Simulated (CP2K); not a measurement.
# AM1 run of C3H4AlF (SMILES C#[C][Al]([CH3])[F])

Aim: the vertical ionisation energy of C3H4AlF at AM1, from 2 runs. 

Program for the calculation: CP2K 2026.2.

4 further runs of the same task are left out: 2 that didn't finish, 2 set aside as unsound or not needed.

### Step 1. Starting point

C3H4AlF has 9 atoms, charge 0, and is taken as a singlet. As SMILES, `C#[C][Al]([CH3])[F]`. Geometry: relaxed at PBE0-D4/def2-TZVP.

Bond lengths: C1–C2 1.210 Å, C2–Al3 1.900 Å, Al3–C4 1.931 Å, Al3–F5 1.650 Å, C1–H6 1.067 Å, C4–H7 1.094 Å, C4–H8 1.094 Å, C4–H9 1.092 Å. Some angles: C1–C2–Al3 177.8°, C2–Al3–C4 124.6°, C2–Al3–F5 116.1°, C4–Al3–F5 119.2°, C2–C1–H6 179.6°, Al3–C4–H7 110.8°, Al3–C4–H8 110.9°, Al3–C4–H9 112.0°, H7–C4–H8 106.6°, H7–C4–H9 108.1°.

### Step 2. A single-point energy at AM1

molecule.xyz

```xyz
9

C      0.214800     2.769900     0.344200
C      0.305500     1.631300    -0.055000
Al     0.406600    -0.178300    -0.626600
C     -0.438400    -1.662200     0.274100
F      1.286200    -0.460300    -1.993400
H      0.139200     3.776200     0.690400
H     -1.159600    -2.156900    -0.383600
H      0.298900    -2.419800     0.555700
H     -0.964600    -1.346100     1.177300
```

qs.inp

```
&GLOBAL
  PROJECT_NAME qs
  RUN_TYPE ENERGY
  PRINT_LEVEL MEDIUM
&END GLOBAL

&FORCE_EVAL
  METHOD QS
  &DFT
    &QS
      METHOD AM1
      EPS_DEFAULT 1.0E-10
      &SE
        &COULOMB
          CUTOFF [angstrom] 50
          RC_RANGE [angstrom] 0
        &END COULOMB
        &EXCHANGE
          CUTOFF [angstrom] 50
          RC_RANGE [angstrom] 0
        &END EXCHANGE
      &END SE
    &END QS
    &POISSON
      PERIODIC NONE
      POISSON_SOLVER ANALYTIC
    &END POISSON
    # SCF settings
    &SCF
      SCF_GUESS ATOMIC
      EPS_SCF 1.0E-06
      MAX_SCF 40
      &OT
        MINIMIZER DIIS
        PRECONDITIONER FULL_ALL
      &END OT
      &OUTER_SCF
        EPS_SCF 1.0E-06
        MAX_SCF 10
      &END OUTER_SCF
    &END SCF
    &PRINT
      &MOMENTS
        PERIODIC F
        REFERENCE COM
        MAX_MOMENT 1
      &END MOMENTS
      &MO_CUBES
        NLUMO 5
        NHOMO -1
        WRITE_CUBE F
      &END MO_CUBES
      &HIRSHFELD OFF
      &END HIRSHFELD
    &END PRINT
  &END DFT
  # atoms, cell and kinds
  &SUBSYS
    &CELL
      ABC 10.4 14.2 11.2
      PERIODIC NONE
    &END CELL
    &TOPOLOGY
      COORD_FILE_NAME molecule.xyz
      COORD_FILE_FORMAT XYZ
      &CENTER_COORDINATES
      &END CENTER_COORDINATES
    &END TOPOLOGY
  &END SUBSYS
&END FORCE_EVAL
```

Launch:

```console
OMP_NUM_THREADS=1 cp2k.psmp qs.inp > qs.out
```

Output:

```text
CP2K| version string:                                       CP2K version 2026.2
[...]
 GLOBAL| Method name                                                        CP2K
[...]
 GLOBAL| Run type                                                         ENERGY
[...]
                             - Atoms:                                          9
[...]
                             - Spherical basis functions:                     24
[...]
 Number of electrons:                                                         26
[...]
     1 OT DIIS     0.15E+00    0.0     0.33176243       -30.5908100713 -3.06E+01
[...]
     9 OT DIIS     0.15E+00    0.0     0.00000030       -35.8068842100 -1.37E-10
  *** SCF run converged in     9 steps ***
  Core-core repulsion energy [eV]:                           1411.16870532884400
  Core Hamiltonian energy [eV]:                             -1583.78425799854517
  Two-electron integral energy [eV]:                        -1603.47863655029755
  Electronic energy [eV]:                                   -2385.52357627369383
  Total energy [eV]:                                         -974.35487094484984
  Atomic reference energy [eV]:                               972.27954731636908
  Heat of formation [kcal/mol]:                               -47.85810359303896
[...]
 SE_DIPOLE| Moment [Debye]          0.79667760       0.29644318      -1.10357748
 SE_DIPOLE| Derivative [a.u.]       0.00000000       0.00000000       0.00000000
 *** WARNING in qs_scf_post_se.F:140 :: Printing of MO cube files not ***
 *** implemented for Semi-Empirical method.                           ***
 ENERGY| Total FORCE_EVAL ( QS ) energy [hartree]            -35.806884209973369
[...]
```

It took 0.69 s on 1 thread of Arm Neoverse V1, shared host.

### Step 3. The doublet cation

molecule.xyz is that of step 2.

mol.inp

```
&GLOBAL
    PROJECT_NAME mol
    RUN_TYPE ENERGY
    PRINT_LEVEL MEDIUM
&END GLOBAL

&FORCE_EVAL
    METHOD QUICKSTEP
    &DFT
        CHARGE 1
        MULTIPLICITY 2
        LSD T
        &QS
            METHOD AM1
            EPS_DEFAULT 1.0E-10
            &SE
                &COULOMB
                    CUTOFF [angstrom] 50
                    RC_RANGE [angstrom] 0
                &END COULOMB
                &EXCHANGE
                    CUTOFF [angstrom] 50
                    RC_RANGE [angstrom] 0
                &END EXCHANGE
            &END SE
        &END QS
        &POISSON
            PERIODIC NONE
            POISSON_SOLVER ANALYTIC
        &END POISSON
        &SCF
            SCF_GUESS ATOMIC
            EPS_SCF 1.0E-06
            MAX_SCF 40
            &OT ON
                MINIMIZER DIIS
                PRECONDITIONER FULL_ALL
            &END OT
            &OUTER_SCF
                EPS_SCF 1.0E-06
                MAX_SCF 10
            &END OUTER_SCF
        &END SCF
        &PRINT
            &MOMENTS
                PERIODIC F
                REFERENCE COM
                MAX_MOMENT 1
            &END MOMENTS
            &MO_CUBES
                NLUMO 5
                NHOMO -1
                WRITE_CUBE F
            &END MO_CUBES
            &HIRSHFELD OFF
            &END HIRSHFELD
        &END PRINT
    &END DFT
    &SUBSYS
        &CELL
            ABC [angstrom] 10.4 14.2 11.2
            PERIODIC NONE
        &END CELL
        &TOPOLOGY
            COORD_FILE_NAME molecule.xyz
            COORD_FILE_FORMAT XYZ
            &CENTER_COORDINATES
            &END CENTER_COORDINATES
        &END TOPOLOGY
    &END SUBSYS
&END FORCE_EVAL
```

Launch:

```console
OMP_NUM_THREADS=1 cp2k.psmp -i mol.inp > mol.out 2>&1
```

Output:

```text
CP2K| version string:                                       CP2K version 2026.2
[...]
 GLOBAL| Method name                                                        CP2K
[...]
 GLOBAL| Run type                                                         ENERGY
[...]
                             - Atoms:                                          9
[...]
                             - Spherical basis functions:                     24
[...]
 Number of electrons:                                                         13
[...]
     1 OT DIIS     0.15E+00    0.0     0.17195968       -30.2597010644 -3.03E+01
[...]
    33 OT DIIS     0.15E+00    0.0     0.00000096       -35.4193038868 -3.26E-10
  *** SCF run converged in    33 steps ***
  Core-core repulsion energy [eV]:                           1411.16870532884400
  Core Hamiltonian energy [eV]:                             -1545.94423835849398
  Two-electron integral energy [eV]:                        -1658.06548193282538
  Electronic energy [eV]:                                   -2374.97697932490655
  Total energy [eV]:                                         -963.80827399606267
  Atomic reference energy [eV]:                               972.27954731636908
  Heat of formation [kcal/mol]:                               195.35221907773757
[...]
 SE_DIPOLE| Moment [Debye]          1.76688638      -5.50341112      -3.88948885
 SE_DIPOLE| Derivative [a.u.]       0.00000000       0.00000000       0.00000000
 *** WARNING in qs_scf_post_se.F:140 :: Printing of MO cube files not ***
 *** implemented for Semi-Empirical method.                           ***
 ENERGY| Total FORCE_EVAL ( QS ) energy [hartree]            -35.419303886812180
[...]
```

It took 1.4 s on 1 thread of Arm Neoverse V1, shared host.

### Step 4. What came out

Level: AM1.

| quantity | value |
| --- | --- |
| singlet C3H4AlF: total energy | -35.80688 Eh |
| singlet C3H4AlF: dipole moment | 1.39 D |
| singlet C3H4AlF: heat of formation | -47.9 kcal/mol |
| doublet cation: total energy | -35.41930 Eh |
| doublet cation: heat of formation | 195.4 kcal/mol |
| vertical ionisation energy (to the doublet cation) | 10.547 eV |

**Reading.** The vertical ionisation energy comes to 10.55 eV (243 kcal/mol).
